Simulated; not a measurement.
# TiGe6Mo2: a closer look at a trial structure, part 2 of 2

This session takes a relaxed cell of TiGe6Mo2 and sets out to compute bands, density of states and charges, tighten the relaxation and test it by its phonons.

DFT PBE, scalar-relativistic, plane waves, PAW. The steps go on from the part before.

## Step 4: A stricter relaxation, on the response runs' mesh and smearing

File input.yaml:

```yaml
crystal:
  lattice:
    - [-1.668671, 1.668671, 12.6352511]
    - [1.668671, -1.668671, 12.6352511]
    - [1.668671, 1.668671, -12.6352511]
  atoms:
    - { symbol: Ti, position: [0.5, 0.5, 0.0] }
    - { symbol: Ge, position: [0.055927, 0.055927, 0.0] }
    - { symbol: Ge, position: [0.720658, 0.720658, 0.0] }
    - { symbol: Ge, position: [0.386335, 0.386335, 0.0] }
    - { symbol: Ge, position: [0.944073, 0.944073, 0.0] }
    - { symbol: Ge, position: [0.613665, 0.613665, 0.0] }
    - { symbol: Ge, position: [0.279342, 0.279342, 0.0] }
    - { symbol: Mo, position: [0.83189, 0.83189, 0.0] }
    - { symbol: Mo, position: [0.16811, 0.16811, 0.0] }
basis:
  ecutwfc: 420
kpoints:
  mp_grid: { grid: [16, 16, 16] }
hamiltonian:
  xc: pbe
scf:
  occupations: { method: fermi_dirac, width: 0.15 }
output:
  forces: true
  stress: true
  eigenvalues: true
  write_density: true
  write_potential: true
  elf: true
  volumetric_format: npy
relax:
  adjacent_minimum: "off"
  f_tol: 0.001
  max_steps: 60
  cell: { stress_tol: 0.01 }
```

Started as:

```
$ dft run input.yaml --threads 4 --pin off --max-ram 8192MiB --backend cpu --events-out ev --progress --plain --runs-dir out
```

What it wrote:

```text
Warning: RAYON_NUM_THREADS=4 ignored (pool sized by the plan → 4); use --threads N
basis.fft_grid_basis auto: the FFT boxes are laid along the combinations [[1, -1, 0], [0, 1, 0], [1, 0, 1]] of the cell's own vectors, 4.720, 12.854 and 3.337 Å long. The dense box has 32×90×24 points. Along the cell's own vectors, as sized, it would have 90×90×90, 10.55 times as many. Of the 16 symmetry operations that the crystal satisfies within crystal.symmetry.tolerance (time reversal apart; of a slab, those that keep its plane) the dense box along the cell's own vectors carries 16, and the one as laid loses 14 of those. basis.fft_grid_basis: typed keeps the cell's own vectors: state it where this run's energies or levels are differenced outside the engine with another run's, or held beside a run that keeps those vectors. Those combinations have planes normal to reciprocal vector 3, as the cell's own vectors have. Each planar average written beside output.write_density, output.write_potential has a row for each plane of the box: 24. The volumetric files lie along those combinations, not along the cell's own vectors: a cube or XSF file states them, and fields.json those of NumPy files.
band count auto-derived: 76 (N_el = 124.0; filled up to band 62; 75 by the electrons, moments and atoms)
Engine: dft, aarch64-unknown-linux-gnu
Pseudopotentials: kind: paw
Pseudopotential: Ti, paw, valence charge 12, recommended cutoff 420 eV (normal), Ti.paw
Pseudopotential: Ge, paw, valence charge 14, recommended cutoff 420 eV (normal), Ge.paw
Pseudopotential: Mo, paw, valence charge 14, recommended cutoff 420 eV (normal), Mo.paw
Functional definition: PBE
  parameter kappa = 0.804
  parameter beta = 0.06672455060314922
  exchange = pbe_x(kappa = kappa, mu = beta*pi^2/3)
  correlation = pbe_c(beta = beta)
Crystal: 9 atoms, lattice volume = 140.730 Å³
Basis set: ecut = 420 eV, 2743 PW (Γ), FFT grids on a1−a2, a2, a1+a3, exchange–correlation on 64×180×48 points (8 copies of the dense FFT grid, shifted against one another)
Bands: 76, of which v1, the nominal top of the filled ones, is band 62 counted from 1 (61 counted from 0)
Symmetry: 16 space group operations
Space group: I4/mmm (ITA 139), of the structure as read, at distance tolerance 5.2e-5 Å
k-points: 349 of 4096
Non-local potential: Ti, projectors of the file, l = 0: 3, l = 1: 2, l = 2: 3, l = 3: 1
Non-local potential: Ge, projectors of the file, l = 0: 2, l = 1: 2, l = 2: 3, l = 3: 1
Non-local potential: Mo, projectors of the file, l = 0: 3, l = 1: 2, l = 2: 2, l = 3: 1
PAW form: soft (Blöchl's): semilocal exchange-correlation on the pseudo side does not see the compensation charge
PAW one-centre angular grid: Ti, 590 points (default); XC on 64 Gauss nodes
PAW one-centre angular grid: Ge, 590 points (default); XC on 64 Gauss nodes
PAW one-centre angular grid: Mo, 590 points (default); XC on 64 Gauss nodes
Initial density: superposition of atomic densities (neutral atoms: chi_scale 0, normalization atom), corrected by the library's trained network
Initial wavefunctions: pseudopotential atomic-orbital guess
Functional: x = pbe(κ = 0.804, μ = 0.2195149727645171), c = pbe(β = 0.06672455060314922)
SCF iter   1: F=—  HF=-38183.490960 eV  |F-HF|=—  |Δ(HF+E_count)|=         —  Δρ=4.66e-3  dr2=3.59e-2  ethr=1.77e-3  ⟨swp⟩=5.5  Hψ=87874  notcnv=0  defer=1
preconditioner: auto → Kerker (q_TF=auto, 2.671 Å⁻¹)  [metal: Δε(μ)=0.008 eV  Ē_g=19.138 eV  σ=0.150 eV  W_gap=0.01  n_scr=46 (ndim 8)  ℏωp=31.3 eV  f_vac=0.000  D(μ)=3.16/eV (n_scr^D=16)]
SCF iter   2: F=—  HF=-38183.491996 eV  |F-HF|=—  |Δ(HF+E_count)|=   1.04e-3  Δρ=2.62e-3  dr2=1.13e-2  ethr=2.90e-5  ⟨swp⟩=2.0  Hψ=33429  notcnv=0
SCF iter   3: F=—  HF=-38183.491241 eV  |F-HF|=—  |Δ(HF+E_count)|=   7.55e-4  Δρ=4.24e-4  dr2=5.77e-4  ethr=9.15e-6  ⟨swp⟩=2.0  Hψ=30284  notcnv=0
SCF iter   4: F=—  HF=-38183.491132 eV  |F-HF|=—  |Δ(HF+E_count)|=   1.09e-4  Δρ=1.66e-4  dr2=8.31e-5  ethr=4.65e-7  ⟨swp⟩=2.0  Hψ=40951  notcnv=0
SCF iter   5: F=—  HF=-38183.491098 eV  |F-HF|=—  |Δ(HF+E_count)|=   3.38e-5  Δρ=6.72e-5  dr2=8.65e-6  ethr=6.70e-8  ⟨swp⟩=2.0  Hψ=41112  notcnv=0
SCF iter   6: F=—  HF=-38183.491098 eV  |F-HF|=—  |Δ(HF+E_count)|=   1.25e-7  Δρ=1.35e-5  dr2=1.14e-6  ethr=6.98e-9  ⟨swp⟩=2.0  Hψ=31062  notcnv=0
SCF iter   7: F=—  HF=-38183.491098 eV  |F-HF|=—  |Δ(HF+E_count)|=   2.94e-8  Δρ=3.80e-6  dr2=1.64e-7  ethr=9.19e-10  ⟨swp⟩=1.0  Hψ=26519  notcnv=0
SCF iter   8: F=-38183.491098 eV  HF=-38183.491098 eV  |F-HF|=3.20e-8  |Δ(HF+E_count)|=   5.85e-9  Δρ=2.12e-6  dr2=2.04e-8  ethr=8.06e-11  ⟨swp⟩=7.2  Hψ=134561  notcnv=0
SCF 1 converged in 8 iterations: F = -38183.491098 eV  dr2 = 2.04e-8
relax step   1: F+E_penalty+E_count = -38183.49109800 eV  Δ(F+E_penalty+E_count) = +0.000e0 eV  max|allowed force component| = 4.519e-2 eV/Å  Δτ_max = 0.0000 Å  P = +0.230 GPa  Ω = 140.730 Å³  (8 SCF iters, dr2 threshold 1.00e-7 eV, accepted)
[... 13 lines left out ...]
relax step   2: F+E_penalty+E_count = -38183.49135120 eV  Δ(F+E_penalty+E_count) = -2.532e-4 eV  max|allowed force component| = 1.152e-2 eV/Å  Δτ_max = 0.0062 Å  P = -0.186 GPa  Ω = 141.129 Å³  energy of the carried Pulay correction = -1.009e-4 eV  (6 SCF iters, dr2 threshold 1.79e-7 eV, accepted)
[... 10 lines left out ...]
relax step   3: F+E_penalty+E_count = -38183.49151448 eV  Δ(F+E_penalty+E_count) = -1.633e-4 eV  max|allowed force component| = 2.504e-3 eV/Å  Δτ_max = 0.0009 Å  P = +0.003 GPa  Ω = 140.943 Å³  energy of the carried Pulay correction = -5.393e-5 eV  (6 SCF iters, dr2 threshold 1.03e-7 eV, accepted)
[... 10 lines left out ...]
relax step   4: F+E_penalty+E_count = -38183.49151310 eV  Δ(F+E_penalty+E_count) = +1.384e-6 eV  max|allowed force component| = 3.504e-3 eV/Å  Δτ_max = 0.0008 Å  P = +0.007 GPa  Ω = 140.946 Å³  energy of the carried Pulay correction = -5.484e-5 eV  (7 SCF iters, dr2 threshold 3.92e-10 eV, rejected (line search))
[... 11 lines left out ...]
relax step   5: F+E_penalty+E_count = -38183.49151438 eV  Δ(F+E_penalty+E_count) = +9.985e-8 eV  max|allowed force component| = 1.279e-4 eV/Å  Δτ_max = 0.0004 Å  P = +0.000 GPa  Ω = 140.949 Å³  energy of the carried Pulay correction = -5.554e-5 eV  (7 SCF iters, accepted)
[... 17 lines left out ...]
relax step   6: F+E_penalty+E_count = -38183.49156730 eV  Δ(F+E_penalty+E_count) = -5.292e-5 eV  max|allowed force component| = 1.167e-4 eV/Å  Δτ_max = 0.0000 Å  P = -0.000 GPa  Ω = 140.949 Å³  stress off target by 7.37e-4 GPa  SCF on the basis re-selected at this cell (its energy is not comparable with the rows above)  (10 SCF iters)
basis re-selected at this cell: Δ(F+E_penalty+E_count) = -5.292e-5 eV, ΔP = -0.000 GPa vs the last step (what re-selecting the basis moved, of the pressure what is left beyond the Pulay correction that the steps carried, after the strain that the cell walked since its last selection, with what the two solves' SCF thresholds leave and, on support functions, any second-order correction that the steps lacked; it is no measure of the basis error at this ecutwfc). This SCF's stress stands 7.37e-4 GPa from its target on what of the cell is left free (relax.cell.stress_tol is 1.00e-2 GPa) and its largest allowed force component is 1.17e-4 eV/Å (relax.f_tol is 1.00e-3 eV/Å): within both
SCF converged after 10 iterations
Free energy (F): -38183.491567 eV
Harris-Foulkes:  -38183.491567 eV  (|F-HF|=1.46e-11)
Internal energy: -38183.245460 eV  (E = F + TS)
E sigma→0 (E₀):  -38183.368514 eV
Entropy (-TS):   -0.246107 eV (-27.345 meV/atom)
Fermi energy:    15.365108 eV
--- Per-component energies (eV) ---
  E_band       = -699.568581
  E_kinetic    = 1830.374772
  E_local      = -14330.382573  (includes V_loc(G=0)·N_el)
  E_nonlocal   = 2804.874304
  E_hartree    = 6152.203292
  E_xc         = -923.418059
  E_vxc        = -975.484457  (∫ρ·V_xc dr)
  E_paw        = -19568.502430  (= ΣΔE_a)
  E_vpaw       = -2333.359380  (= ΣTr[D̂ρ^β])
  E_aug_tail   = 0.002169  (compensation charges beyond the density's cutoff)
  E_ewald      = -14148.396934
  E_smearing   = -0.246107  (= −TS)
  E_closure    = 0.000000  (closes the sum)
  Σ components = -38183.491567   (vs F -38183.491567, Δ=0.00e0)
--- Forces (eV/Å), atoms counted from 1 ---
  atom   1  Ti     0.00000000     0.00000000    -0.00000000
  atom   2  Ge    -0.00000000     0.00000000     0.00007873
  atom   3  Ge     0.00000000     0.00000000     0.00011667
  atom   4  Ge     0.00000000     0.00000000     0.00000224
  atom   5  Ge     0.00000000     0.00000000    -0.00007873
  atom   6  Ge     0.00000000    -0.00000000    -0.00000224
  atom   7  Ge     0.00000000     0.00000000    -0.00011667
  atom   8  Mo     0.00000000    -0.00000000     0.00000493
  atom   9  Mo     0.00000000    -0.00000000    -0.00000493
  max |Σ_I F_I| component: 2.06e-18 eV/Å
--- Stress (GPa, compression-positive) ---
       -0.000422       0.000000       0.000000
        0.000000      -0.000422       0.000000
       -0.000000       0.000000       0.000737
  P = ⅓ Tr σ = -0.0000 GPa (-0.000 kbar)
--- Band table (eV; the first three rows and the last of 349) ---
  k-point 0: bands = ["-45.3878", "-45.3877", "-41.2121", "-19.5018", "-19.4970", "-19.4455", "-19.4455", "-19.4454", "-19.4454", "-17.5665", "-17.4287", "-17.4287", "-9.1074", "-9.0985", "-9.0915", "-9.0754", "-9.0754", "-9.0545", "-9.0137", "-9.0030", "-9.0030", "-8.9925", "-8.9923", "-8.9844", "-8.9821", "-8.9782", "-8.9660", "-8.9660", "-8.9628", "-8.9628", "-8.9551", "-8.9530", "-8.8885", "-8.8644", "-8.8598", "-8.8551", "-8.8551", "-8.8344", "-8.8332", "-8.8332", "-8.8312", "-8.8225", "2.4234", "3.2953", "3.4163", "6.3876", "6.7725", "10.1628", "10.6980", "12.8743", "12.9782", "13.5374", "13.5374", "14.0715", "14.2388", "14.2388", "14.7971", "14.8276", "14.9445", "14.9445", "15.9331", "15.9481", "16.5632", "16.5632", "16.6363", "16.6897", "16.8231", "16.8231", "17.2458", "18.2416", "18.8125", "19.3049", "19.3049", "20.0495", "20.0495", "20.5099"]
[... 3 lines left out ...]
--- Relaxed structure (5 steps of the walk, 4 accepted, 1 SCFs on fresh bases) ---
  F+E_penalty+E_count = -38183.49156730 eV   max|allowed force component| = 1.167e-4 eV/Å   (the final SCF, on the basis selected at the relaxed cell)
  cell:  # Å, volume = 140.9493 Å³
    - [-1.669522562794951, 1.669522562794951, 12.642071905091608]
    - [1.669522562794951, -1.669522562794951, 12.642071905091608]
    - [1.669522562794951, 1.669522562794951, -12.642071905091608]
  atoms:
    - { symbol: Ti, position: [0.5, 0.5, -1.499616024941652e-36] }
    - { symbol: Ge, position: [0.05569200950958891, 0.05569200950958891, -6.51951484395504e-36] }
    - { symbol: Ge, position: [0.720666935134903, 0.720666935134903, -2.4931564398476616e-35] }
    - { symbol: Ge, position: [0.3863703823767006, 0.3863703823767006, -3.078578354452172e-36] }
    - { symbol: Ge, position: [0.9443079904904113, 0.9443079904904113, -2.904296095055753e-36] }
    - { symbol: Ge, position: [0.6136296176232994, 0.6136296176232994, -5.7816730328807755e-36] }
    - { symbol: Ge, position: [0.2793330648650971, 0.2793330648650971, -3.3071079895164864e-35] }
    - { symbol: Mo, position: [0.8318291953251824, 0.8318291953251824, 3.674427206597399e-35] }
    - { symbol: Mo, position: [0.1681708046748175, 0.1681708046748175, 5.335653382132355e-35] }
```

Run time: 6.9 min. Hardware: 4 threads of Arm Neoverse V1, shared host; peak memory 2.5 GiB.

Relaxation path:

| step | E - E(step 1) (eV/cell) | largest force component (eV/Å) | pressure (GPa) | volume (Å³) |
| --- | --- | --- | --- | --- |
| 1 | 0.0000 | 0.0452 | 0.23 | 140.73 |
| 2 | -0.0003 | 0.0115 | -0.19 | 141.13 |
| 3 | -0.0004 | 0.0025 | 0.00 | 140.94 |
| 4 | -0.0004 | 0.0035 | 0.01 | 140.95 |
| 5 | -0.0004 | 0.0001 | 0.00 | 140.95 |
| 6 | -0.0005 | 0.0001 | 0.00 | 140.95 |

Step 1 is the start. Step 6 repeats the geometry before it on a plane-wave basis chosen anew for that cell, so its energy need not be comparable with the rows above. Step 4 was tried and not accepted.

Lengths and angles in the start's conventional setting:

|  | before | after | change |
| --- | --- | --- | --- |
| a (Å) | 3.337 | 3.339 | +0.1 % |
| b (Å) | 3.337 | 3.339 | +0.1 % |
| c (Å) | 25.271 | 25.284 | +0.1 % |
| volume (Å³/atom) | 15.64 | 15.66 | +0.2 % |
| shortest distance (Å) | 2.704 | 2.706 | +0.1 % |
| space group (0.01 Å) | I4/mmm | I4/mmm | same |

Forces and stress were held to the start's 16 operations: a distortion of lower symmetry was not tested.

The maps below are laid out on this run's own conventional cell (a, b, c = 3.339, 3.339, 25.284 Å).

Density in a lattice plane of the grid's cell (edges 3.34 and 25.28 Å, at 0.000 of the third edge), which holds Ti and Ge and Mo.

Values in e/Å³, 12 rows by 6 columns:
```
 1.47  0.57  0.20  0.12  0.20  0.57
 6.40  4.12  0.40  0.20  0.40  4.12
 1.00  0.49  0.19  0.11  0.19  0.49
 0.28  0.26  0.21  0.20  0.21  0.26
 0.95  0.48  0.19  0.12  0.19  0.48
10.20  4.40  0.26  0.16  0.26  4.40
 0.95  0.48  0.19  0.12  0.19  0.48
 0.28  0.26  0.21  0.20  0.21  0.26
 1.00  0.49  0.19  0.11  0.19  0.49
 6.40  4.12  0.40  0.20  0.40  4.12
 1.47  0.57  0.20  0.12  0.20  0.57
 0.26  0.22  0.17  0.16  0.17  0.22
```
Columns run along the first of these edges and rows up along the second, over one cell in 6 and 12 even steps from the bottom left corner. Atoms in the plane (fractional): Ti at (0.00, 0.50), Ge at (0.00, 0.06), Ge at (0.00, 0.72), Ge at (0.00, 0.39), Ge at (0.00, 0.94), Ge at (0.00, 0.61), Ge at (0.00, 0.28), Mo at (0.00, 0.83), Mo at (0.00, 0.17).

ELF in the same plane.

Values, 12 rows by 6 columns:
```
0.30 0.37 0.27 0.09 0.27 0.37
0.30 0.70 0.17 0.35 0.17 0.70
0.35 0.40 0.25 0.08 0.25 0.39
0.32 0.36 0.38 0.35 0.38 0.36
0.38 0.42 0.27 0.09 0.27 0.42
0.00 0.60 0.13 0.36 0.13 0.60
0.38 0.42 0.27 0.09 0.27 0.42
0.32 0.36 0.38 0.35 0.38 0.36
0.35 0.39 0.25 0.08 0.25 0.40
0.30 0.70 0.17 0.35 0.17 0.70
0.30 0.37 0.27 0.09 0.27 0.37
0.33 0.35 0.37 0.36 0.37 0.35
```
Columns run along the first of these edges and rows up along the second, over one cell in 6 and 12 even steps from the bottom left corner. Atoms in the plane (fractional): Ti at (0.00, 0.50), Ge at (0.00, 0.06), Ge at (0.00, 0.72), Ge at (0.00, 0.39), Ge at (0.00, 0.94), Ge at (0.00, 0.61), Ge at (0.00, 0.28), Mo at (0.00, 0.83), Mo at (0.00, 0.17).

Both are smooth fields of the valence electrons: close to the nuclei they are not physical.

The highest ELF values outside the cores: 0.57 on the Ge–Ti line, 1.3 Å from Ge; 0.57 beside Ge, off the lines to its neighbours, 1.2 Å from Ge; 0.54 on the Ge–Mo line, 1.1 Å from Ge.

## Step 5: Zone-centre modes

File input.yaml:

```yaml
crystal:
  lattice:
    - [-1.6695225628, 1.6695225628, 12.6420719051]
    - [1.6695225628, -1.6695225628, 12.6420719051]
    - [1.6695225628, 1.6695225628, -12.6420719051]
  atoms:
    - { symbol: Ti, position: [0.5, 0.5, 0.0] }
    - { symbol: Ge, position: [0.0556920095, 0.0556920095, 0.0] }
    - { symbol: Ge, position: [0.7206669351, 0.7206669351, 0.0] }
    - { symbol: Ge, position: [0.3863703824, 0.3863703824, 0.0] }
    - { symbol: Ge, position: [0.9443079905, 0.9443079905, 0.0] }
    - { symbol: Ge, position: [0.6136296176, 0.6136296176, 0.0] }
    - { symbol: Ge, position: [0.2793330649, 0.2793330649, 0.0] }
    - { symbol: Mo, position: [0.8318291953, 0.8318291953, 0.0] }
    - { symbol: Mo, position: [0.1681708047, 0.1681708047, 0.0] }
basis:
  ecutwfc: 420
kpoints:
  mp_grid: { grid: [16, 16, 16] }
hamiltonian:
  xc: pbe
scf:
  occupations: { method: fermi_dirac, width: 0.15 }
output:
  eigenvalues: true
phonons:
  method: dfpt
  eigenvectors: true
```

Started as:

```
$ dft run input.yaml --threads 4 --pin off --max-ram 8192MiB --backend cpu --events-out ev --progress --plain --runs-dir out
```

What it wrote:

```text
Warning: RAYON_NUM_THREADS=4 ignored (pool sized by the plan → 4); use --threads N
band count auto-derived: 76 (N_el = 124.0; filled up to band 62; 75 by the electrons, moments and atoms)
zone centre: on kpoints.mp_grid the ground state, and the responses unless they are solved on pairs of k-points, stand on 621 of the mesh's 4096 k-points, reduced under 4 symmetry operations, with k and −k counted as one. Each operation leaves every solved displacement unchanged or reverses it
[... 10 set-up lines as earlier in the session ...]
Crystal: 9 atoms, lattice volume = 140.949 Å³
Basis set: ecut = 420 eV, 2759 PW (Γ), exchange–correlation on 180×180×180 points (8 copies of the dense FFT grid, shifted against one another)
Bands: 76, of which v1, the nominal top of the filled ones, is band 62 counted from 1 (61 counted from 0)
[... 1 set-up line as earlier in the session ...]
k-points: 621 of 4096 (irreducible under 4 space group operations, time reversal used)
[... 10 set-up lines as earlier in the session ...]
SCF iter   1: F=—  HF=-38183.491429 eV  |F-HF|=—  |Δ(HF+E_count)|=         —  Δρ=4.73e-3  dr2=3.99e-2  ethr=1.77e-3  ⟨swp⟩=5.5  Hψ=156054  notcnv=0  defer=4
preconditioner: auto → Kerker (q_TF=auto, 2.671 Å⁻¹)  [metal: Δε(μ)=0.004 eV  Ē_g=19.130 eV  σ=0.150 eV  W_gap=0.01  n_scr=46 (ndim 8)  ℏωp=31.3 eV  f_vac=0.000  D(μ)=3.18/eV (n_scr^D=16)]
SCF iter   2: F=—  HF=-38183.492423 eV  |F-HF|=—  |Δ(HF+E_count)|=   9.94e-4  Δρ=2.65e-3  dr2=1.25e-2  ethr=3.22e-5  ⟨swp⟩=2.0  Hψ=59124  notcnv=0
SCF iter   3: F=—  HF=-38183.491663 eV  |F-HF|=—  |Δ(HF+E_count)|=   7.60e-4  Δρ=4.20e-4  dr2=5.69e-4  ethr=1.01e-5  ⟨swp⟩=2.0  Hψ=52571  notcnv=0
SCF iter   4: F=—  HF=-38183.491556 eV  |F-HF|=—  |Δ(HF+E_count)|=   1.07e-4  Δρ=1.66e-4  dr2=8.59e-5  ethr=4.59e-7  ⟨swp⟩=2.0  Hψ=72949  notcnv=0
SCF iter   5: F=—  HF=-38183.491519 eV  |F-HF|=—  |Δ(HF+E_count)|=   3.73e-5  Δρ=6.72e-5  dr2=9.38e-6  ethr=6.93e-8  ⟨swp⟩=2.0  Hψ=72960  notcnv=0
SCF iter   6: F=—  HF=-38183.491567 eV  |F-HF|=—  |Δ(HF+E_count)|=   4.85e-5  Δρ=1.37e-5  dr2=1.31e-6  ethr=7.57e-9  ⟨swp⟩=2.0  Hψ=54973  notcnv=0
SCF iter   7: F=—  HF=-38183.491567 eV  |F-HF|=—  |Δ(HF+E_count)|=   3.89e-8  Δρ=3.97e-6  dr2=1.79e-7  ethr=1.06e-9  ⟨swp⟩=1.0  Hψ=47189  notcnv=0
SCF iter   8: F=—  HF=-38183.491567 eV  |F-HF|=—  |Δ(HF+E_count)|=   6.37e-9  Δρ=2.26e-6  dr2=2.17e-8  ethr=1.44e-10  ⟨swp⟩=2.7  Hψ=79847  notcnv=0
SCF iter   9: F=—  HF=-38183.491567 eV  |F-HF|=—  |Δ(HF+E_count)|=   8.44e-9  Δρ=8.29e-7  dr2=4.68e-9  ethr=1.75e-11  ⟨swp⟩=2.0  Hψ=70998  notcnv=0
SCF iter  10: F=—  HF=-38183.491567 eV  |F-HF|=—  |Δ(HF+E_count)|=  4.80e-10  Δρ=3.13e-7  dr2=2.92e-10  ethr=3.77e-12  ⟨swp⟩=2.0  Hψ=60115  notcnv=0
SCF iter  11: F=-38183.491567 eV  HF=-38183.491567 eV  |F-HF|=1.46e-11  |Δ(HF+E_count)|=  7.28e-12  Δρ=6.85e-8  dr2=9.07e-12  ethr=1.00e-12  ⟨swp⟩=4.2  Hψ=188767  notcnv=0
SCF 1 converged in 11 iterations: F = -38183.491567 eV  dr2 = 9.07e-12
DFPT response loops at Γ: preconditioner auto → Kerker (q_TF=auto, 2.671 Å⁻¹) (partly filled bands, converged f_vac=0.000); β = 1.00, the filter's whole step (`scf.mixing.beta` (0.50) is not read by the response loops under this deck's `scf.mixing.preconditioner`; to damp them name `kerker` or `kerker_dos`, under which they read `scf.mixing.beta`, and type it under 1.00, their step now; both keys bind the ground state too); Broyden in place of MSR1
the run's response loops start from zero, take more passes and end by a threshold: the memory limit or budget leaves too little room for the subspace of the ground state's own states beside the solves, or none could be made (phonons.method)
```

It took 36 min on 4 threads of Arm Neoverse V1, shared host.

Time ran out before the run ended; nothing from it is used below.

## Step 6: What came out

This closing draws on all 2 parts.

| quantity | value |
| --- | --- |
| gap | none (metal) |
| states at the Fermi level | 2.56 per eV per cell |
| Bader charges | Ti +1.14, Ge -0.51 to -0.17, Mo +0.33 e |

In words: It comes out metallic. Of the projected weight within 0.25 eV of the Fermi level, the largest part is Mo 4d (46 %) and Ti 3d (31 %). Bader charges reach 1.1 e, so charge transfer in this metal is strong.
